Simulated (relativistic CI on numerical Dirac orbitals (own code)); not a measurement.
# Mg: one ion under different settings

How much do the settings matter for Mg? One ion, several inputs.

Program: relativistic CI on numerical Dirac orbitals (own code) version 3. Level of theory: Dirac-Coulomb-Breit CI, KLI orbitals optimised for each configuration, model QED (radiative potential, 1s self-energy scaled to tabulated hydrogen-like ionisation energies), numerical settings as typed. These are calculated values, not measurements, unless marked.

## (1) What is computed

```
ion            : Mg (Mg I)
nuclear charge : 12
electrons      : 12
isotope        : A = 24
```

## (2) Usual settings

Input settings:

```ini
atom Mg  Z=12  charge=0  electrons=12
nucleus A=24  rms_radius_fm=3.0570
hamiltonian dirac-coulomb  breit=on  qed=on  c_scale=1
orbitals kli  potential=per-configuration
slater_scale 1
correlation none
mixing on
grid step=0.0125 r_max=102.8
scf mixing=0.4 start=green max_iterations=150 tolerance=2e-08 node_fill=0.05
configurations
  [Ne] 3s2
  [Ne] 3s 3p
  [Ne] 3p2
end
```

The run is started by

```bash
$ python run_levels.py task.json out
```

task.json lists these runs, among others, and the program works through them in turn.

From the run's result record (rounded, not every field):

```text
status: converged
levels [i, E_cm, J2, conf, term, w_term, w_jj]:
  - [0, 0, 0, "3s2", "1S", 0.9299, 0.9299]
  - [1, 20516.456, 0, "3s 3p", "3P*", 1, 1]
  - [2, 20536.422, 2, "3s 3p", "3P*", 1, 0.6674]
  - [3, 20576.916, 4, "3s 3p", "3P*", 1, 1]
  - [4, 41751.287, 2, "3s 3p", "1P*", 1, 0.6674]
  - [5, 56097.349, 0, "3p2", "3P", 1, 0.6685]
  - [6, 56116.471, 2, "3p2", "3P", 1, 1]
  - [7, 56154.291, 4, "3p2", "3P", 1, 0.6623]
  - [8, 61863.779, 4, "3p2", "1D", 1, 0.6623]
  - [9, 75764.53, 0, "3p2", "1S", 0.9299, 0.6219]
total_energy [Ha]: -199.902965
n_levels_all: 10
overlap: 9.24587e-14
scf_iterations: [11, 11, 11]
orbital_energies [Ha]: {"1s": -46.3372, "2s": -3.09842, "2p1/2": -1.86792, "2p3/2": -1.85741, "3s": -0.251264}
configurations [conf, odd, states, E_av_Ha, breit_Ha, qed_Ha]:
  - ["3s2", 0, 1, -199.9311883, 0.0318, 0.02061]
  - ["3s 3p", 1, 12, -199.8375263, 0.03178, 0.02059]
  - ["3p2", 0, 15, -199.6864586, 0.03177, 0.02055]
scf_steps of the first configuration [iteration, E_Ha, residual, outer_eigenvalue_Ha]:
  - [1, -199.1657058, 0.675, -0.3236]
  - [2, -199.8389336, 0.219, -0.2669]
  - [3, -199.9303423, 0.0199, -0.2473]
  - [4, -199.9308974, 0.0147, -0.2525]
  - [5, -199.9311819, 0.00201, -0.2515]
  - [6, -199.9311876, 7.93e-05, -0.2512]
  - [7, -199.9311891, 5.29e-05, -0.2513]
  - [8, -199.9311883, 2.6e-06, -0.2513]
  - [9, -199.9311883, 6.91e-08, -0.2513]
  - [10, -199.9311883, 3.29e-08, -0.2513]
  - [11, -199.9311883, 2.59e-10, -0.2513]
```

Run time: 0.1 s. Hardware: 1 thread of Neoverse-V1, shared host.

## (3) Node fill 0.2, end of the grid 154.2, tolerance 1e-05

Settings: those of step 2 with these lines changed.

```diff
@@ -7,4 +7,4 @@
 mixing on
-grid step=0.0125 r_max=102.8
-scf mixing=0.4 start=green max_iterations=150 tolerance=2e-08 node_fill=0.05
+grid step=0.0125 r_max=154.2
+scf mixing=0.4 start=green max_iterations=150 tolerance=1e-05 node_fill=0.2
 configurations
```

From the record:

```text
status: converged
levels [i, E_cm, J2, conf, term, w_term]:
  - [0, 0, 0, "3s2", "1S", 0.9313]
  - [1, 20463.341, 0, "3s 3p", "3P*", 1]
  - [2, 20483.721, 2, "3s 3p", "3P*", 1]
  - [3, 20525.026, 4, "3s 3p", "3P*", 1]
  - [4, 41400.681, 2, "3s 3p", "1P*", 1]
  - [5, 55967.814, 0, "3p2", "3P", 1]
  - [6, 55987.536, 2, "3p2", "3P", 1]
  - [7, 56026.521, 4, "3p2", "3P", 1]
  - "... 2 more rows left out ..."
total_energy [Ha]: -199.90153096
n_levels_all: 10
overlap: 9.03582e-14
scf_iterations: [8, 8, 8]
orbital_energies [Ha]: {"1s": -46.1886, "2s": -3.05435, "2p1/2": -1.82104, "2p3/2": -1.81064, "3s": -0.247228}
configurations [conf, odd, states, E_av_Ha, breit_Ha, qed_Ha]:
  - ["3s2", 0, 1, -199.9302203, 0.03169, 0.0206]
  - ["3s 3p", 1, 12, -199.836556, 0.03168, 0.02058]
  - ["3p2", 0, 15, -199.6856465, 0.03167, 0.02055]
scf_steps of the first configuration [iteration, E_Ha, residual, outer_eigenvalue_Ha]:
  - [1, -199.1657058, 0.708, -0.3236]
  - [2, -199.8501619, 0.231, -0.2643]
  - [3, -199.9287752, 0.0221, -0.2436]
  - [4, -199.9308837, 0.0134, -0.2479]
  - [5, -199.9303005, 0.00166, -0.2473]
  - [6, -199.9302177, 5.89e-05, -0.2472]
  - [7, -199.9302212, 1.99e-05, -0.2472]
  - [8, -199.9302203, 4.35e-06, -0.2472]
```

It took 0.095 s on 1 thread of Neoverse-V1, shared host.

## (4) Potential mixing 0.1, start potential bare

Settings: those of step 3 with these lines changed.

```diff
@@ -7,4 +7,4 @@
 mixing on
-grid step=0.0125 r_max=154.2
-scf mixing=0.4 start=green max_iterations=150 tolerance=1e-05 node_fill=0.2
+grid step=0.0125 r_max=102.8
+scf mixing=0.1 start=bare max_iterations=150 tolerance=2e-08 node_fill=0.05
 configurations
```

From the record:

```text
status: converged
levels [i, E_cm, J2, conf, term, w_term]:
  - [0, 0, 0, "3s2", "1S", 0.9299]
  - [1, 20516.456, 0, "3s 3p", "3P*", 1]
  - [2, 20536.422, 2, "3s 3p", "3P*", 1]
  - [3, 20576.917, 4, "3s 3p", "3P*", 1]
  - [4, 41751.288, 2, "3s 3p", "1P*", 1]
  - [5, 56097.35, 0, "3p2", "3P", 1]
  - [6, 56116.471, 2, "3p2", "3P", 1]
  - [7, 56154.291, 4, "3p2", "3P", 1]
  - "... 2 more rows left out ..."
total_energy [Ha]: -199.902965
n_levels_all: 10
overlap: 9.18354e-14
scf_iterations: [20, 29, 30]
orbital_energies [Ha]: {"1s": -46.3372, "2s": -3.09842, "2p1/2": -1.86792, "2p3/2": -1.85741, "3s": -0.251264}
configurations [conf, odd, states, E_av_Ha, breit_Ha, qed_Ha]:
  - ["3s2", 0, 1, -199.9311883, 0.0318, 0.02061]
  - ["3s 3p", 1, 12, -199.8375263, 0.03178, 0.02059]
  - ["3p2", 0, 15, -199.6864586, 0.03177, 0.02055]
scf_steps of the first configuration [iteration, E_Ha, residual, outer_eigenvalue_Ha]:
  - [1, -177.4173418, 4.26, -8.015]
  - [2, -181.5928445, 3.89, -6.918]
  - [3, -186.184566, 1.83, -0.3068]
  - [4, -166.7164609, 3.39, -0.13]
  - [5, -178.9502827, 2.23, -0.3127]
  - [6, -199.0504867, 0.599, -0.1265]
  - [7, -199.7573806, 0.106, -0.1035]
  - [8, -199.7515898, 0.106, -0.1029]
  - [9, -199.9167813, 0.077, -0.1764]
  - [10, -199.9252142, 0.0657, -0.2198]
  - [11, -199.9262283, 0.0589, -0.2244]
  - [12, -199.9311121, 0.00476, -0.2485]
  - [13, -199.9311867, 0.000827, -0.2518]
  - [14, -199.9311907, 0.000282, -0.2512]
  - [15, -199.9311878, 4.9e-05, -0.2513]
  - [16, -199.9311875, 8.56e-05, -0.2512]
  - [17, -199.9311882, 3.31e-06, -0.2513]
  - [18, -199.9311883, 7.2e-07, -0.2513]
  - [19, -199.9311882, 7.2e-07, -0.2513]
  - [20, -199.9311883, 1.69e-08, -0.2513]
```

It took 0.16 s on 1 thread of Neoverse-V1, shared host.

## (5) Slater scale 0.6

Input settings:

```ini
atom Mg  Z=12  charge=0  electrons=12
nucleus A=24  rms_radius_fm=3.0570
hamiltonian dirac-coulomb  breit=on  qed=on  c_scale=1
orbitals kli  potential=per-configuration
slater_scale 0.6
correlation none
mixing on
grid step=0.0125 r_max=102.8
scf mixing=0.4 start=green max_iterations=150 tolerance=2e-08 node_fill=0.05
configurations
  [Ne] 3s2
  [Ne] 3s 3p
  [Ne] 3p2
end
```

From the record:

```text
status: converged
levels [i, E_cm, J2, conf, term, w_term]:
  - [0, 0, 0, "3s2", "1S", 0.9669]
  - [1, 19482.284, 0, "3s 3p", "3P*", 1]
  - [2, 19498.556, 2, "3s 3p", "3P*", 1]
  - [3, 19531.703, 4, "3s 3p", "3P*", 1]
  - [4, 32231.93, 2, "3s 3p", "1P*", 1]
  - [5, 54082.82, 0, "3p2", "3P", 1]
  - [6, 54101.602, 2, "3p2", "3P", 1]
  - [7, 54138.42, 4, "3p2", "3P", 0.9999]
  - "... 2 more rows left out ..."
total_energy [Ha]: -199.88856213
n_levels_all: 10
overlap: 9.24587e-14
scf_iterations: [11, 11, 11]
orbital_energies [Ha]: {"1s": -46.3372, "2s": -3.09842, "2p1/2": -1.86792, "2p3/2": -1.85741, "3s": -0.251264}
configurations [conf, odd, states, E_av_Ha, breit_Ha, qed_Ha]:
  - ["3s2", 0, 1, -199.9311883, 0.0318, 0.02061]
  - ["3s 3p", 1, 12, -199.8375263, 0.03178, 0.02059]
  - ["3p2", 0, 15, -199.6864586, 0.03177, 0.02055]
scf_steps of the first configuration [iteration, E_Ha, residual, outer_eigenvalue_Ha]:
  - [1, -199.1657058, 0.675, -0.3236]
  - [2, -199.8389336, 0.219, -0.2669]
  - [3, -199.9303423, 0.0199, -0.2473]
  - [4, -199.9308974, 0.0147, -0.2525]
  - [5, -199.9311819, 0.00201, -0.2515]
  - [6, -199.9311876, 7.93e-05, -0.2512]
  - [7, -199.9311891, 5.29e-05, -0.2513]
  - [8, -199.9311883, 2.6e-06, -0.2513]
  - [9, -199.9311883, 6.91e-08, -0.2513]
  - [10, -199.9311883, 3.29e-08, -0.2513]
  - [11, -199.9311883, 2.59e-10, -0.2513]
```

Run time: 0.1 s. Hardware: 1 thread of Neoverse-V1, shared host.

## (6) Grid step 0.02

Settings: those of step 5 with these lines changed.

```diff
@@ -4,6 +4,6 @@
 orbitals kli  potential=per-configuration
-slater_scale 0.6
+slater_scale 1
 correlation none
 mixing on
-grid step=0.0125 r_max=102.8
+grid step=0.02 r_max=102.8
 scf mixing=0.4 start=green max_iterations=150 tolerance=2e-08 node_fill=0.05
```

From the record:

```text
status: converged
levels [i, E_cm, J2, conf, term, w_term]:
  - [0, 0, 0, "3s2", "1S", 0.9299]
  - [1, 20516.447, 0, "3s 3p", "3P*", 1]
  - [2, 20536.413, 2, "3s 3p", "3P*", 1]
  - [3, 20576.908, 4, "3s 3p", "3P*", 1]
  - [4, 41751.272, 2, "3s 3p", "1P*", 1]
  - [5, 56097.329, 0, "3p2", "3P", 1]
  - [6, 56116.451, 2, "3p2", "3P", 1]
  - [7, 56154.27, 4, "3p2", "3P", 1]
  - "... 2 more rows left out ..."
total_energy [Ha]: -199.90294345
n_levels_all: 10
overlap: 2.45543e-12
scf_iterations: [11, 11, 11]
orbital_energies [Ha]: {"1s": -46.3371, "2s": -3.09842, "2p1/2": -1.86792, "2p3/2": -1.85741, "3s": -0.251264}
configurations [conf, odd, states, E_av_Ha, breit_Ha, qed_Ha]:
  - ["3s2", 0, 1, -199.9311668, 0.0318, 0.02061]
  - ["3s 3p", 1, 12, -199.8375048, 0.03178, 0.02059]
  - ["3p2", 0, 15, -199.6864372, 0.03177, 0.02055]
scf_steps of the first configuration [iteration, E_Ha, residual, outer_eigenvalue_Ha]:
  - [1, -199.1656849, 0.675, -0.3236]
  - [2, -199.8389121, 0.219, -0.2669]
  - [3, -199.9303208, 0.0199, -0.2473]
  - [4, -199.9308759, 0.0147, -0.2525]
  - [5, -199.9311604, 0.00201, -0.2515]
  - [6, -199.9311661, 7.93e-05, -0.2512]
  - [7, -199.9311676, 5.29e-05, -0.2513]
  - [8, -199.9311668, 2.6e-06, -0.2513]
  - [9, -199.9311668, 6.91e-08, -0.2513]
  - [10, -199.9311668, 3.29e-08, -0.2513]
  - [11, -199.9311668, 2.59e-10, -0.2513]
```

It took 0.065 s on 1 thread of Neoverse-V1, shared host.

## (7) Potential mixing 0.001

Settings: those of step 6 with these lines changed.

```diff
@@ -7,4 +7,4 @@
 mixing on
-grid step=0.02 r_max=102.8
-scf mixing=0.4 start=green max_iterations=150 tolerance=2e-08 node_fill=0.05
+grid step=0.0125 r_max=102.8
+scf mixing=0.001 start=green max_iterations=98 tolerance=2e-08 node_fill=0.05
 configurations
```

From the record:

```text
status: converged
levels [i, E_cm, J2, conf, term, w_term]:
  - [0, 0, 0, "3s2", "1S", 0.9299]
  - [1, 20516.456, 0, "3s 3p", "3P*", 1]
  - [2, 20536.422, 2, "3s 3p", "3P*", 1]
  - [3, 20576.916, 4, "3s 3p", "3P*", 1]
  - [4, 41751.288, 2, "3s 3p", "1P*", 1]
  - [5, 56097.349, 0, "3p2", "3P", 1]
  - [6, 56116.471, 2, "3p2", "3P", 1]
  - [7, 56154.291, 4, "3p2", "3P", 1]
  - "... 2 more rows left out ..."
total_energy [Ha]: -199.902965
n_levels_all: 10
overlap: 9.17656e-14
scf_iterations: [16, 17, 17]
orbital_energies [Ha]: {"1s": -46.3372, "2s": -3.09842, "2p1/2": -1.86792, "2p3/2": -1.85741, "3s": -0.251264}
configurations [conf, odd, states, E_av_Ha, breit_Ha, qed_Ha]:
  - ["3s2", 0, 1, -199.9311883, 0.0318, 0.02061]
  - ["3s 3p", 1, 12, -199.8375263, 0.03178, 0.02059]
  - ["3p2", 0, 15, -199.6864586, 0.03177, 0.02055]
scf_steps of the first configuration [iteration, E_Ha, residual, outer_eigenvalue_Ha]:
  - [1, -199.1657058, 0.675, -0.3236]
  - [2, -199.1680919, 0.674, -0.3235]
  - [3, -199.9288453, 0.0407, -0.2441]
  - [4, -199.9291712, 0.0225, -0.2471]
  - [5, -199.929624, 0.0259, -0.2459]
  - [6, -199.9311575, 0.00444, -0.2519]
  - [7, -199.9311536, 0.00442, -0.2519]
  - [8, -199.9311904, 0.000577, -0.2512]
  - [9, -199.931189, 0.00037, -0.2512]
  - [10, -199.9311851, 0.000331, -0.2512]
  - [11, -199.9311884, 1.42e-05, -0.2513]
  - [12, -199.9311885, 2.36e-05, -0.2513]
  - [13, -199.9311883, 5.47e-07, -0.2513]
  - [14, -199.9311883, 9.23e-08, -0.2513]
  - [15, -199.9311883, 8.89e-08, -0.2513]
  - [16, -199.9311883, 1.48e-09, -0.2513]
```

It took 0.11 s on 1 thread of Neoverse-V1, shared host.

An extreme setting, but here it did no harm: energy and levels are those of the usual run.

## (8) The runs side by side

| setting | total energy less usual (Ha) | largest shift of a level among the lowest eight of both runs, same label and place (cm⁻¹) | SCF iterations | time | lowest level | kind of change |
| --- | --- | --- | --- | --- | --- | --- |
| usual | 0 | 0 | 33 | 0.1 s | 3s2 1S0 | - |
| node fill 0.2, end of the grid 154.2, tolerance 1e-05 | 0.00143 | 351 | 24 | 0.095 s | 3s2 1S0 | numerical |
| potential mixing 0.1, start potential bare | 0 | 0 | 79 | 0.16 s | 3s2 1S0 | numerical |
| Slater scale 0.6 | 0.0144 | 9520 | 33 | 0.1 s | 3s2 1S0 | model term |
| grid step 0.02 | 2.15e-05 | 0.0202 | 33 | 0.065 s | 3s2 1S0 | numerical |
| potential mixing 0.001 | 0 | 0 | 50 | 0.11 s | 3s2 1S0 | extreme, harmless here |

## (9) What came out

| quantity | value |
| --- | --- |
| lowest level, usual settings | 3s2 1S0 |
| total energy | -199.9030 Ha |
| first excitation | 20516 cm⁻¹ |

**Reading.** Among the runs whose levels can be followed, they move most under «Slater scale 0.6» (model term), by up to 9520 cm⁻¹. No visible change in the result comes from «potential mixing 0.1, start potential bare» or «potential mixing 0.001». «Potential mixing 0.1, start potential bare» costs 79 SCF iterations against 33. Only the listed configurations are in the model. Near neutrality, missing correlation can shift configurations against each other by thousands of cm⁻¹.
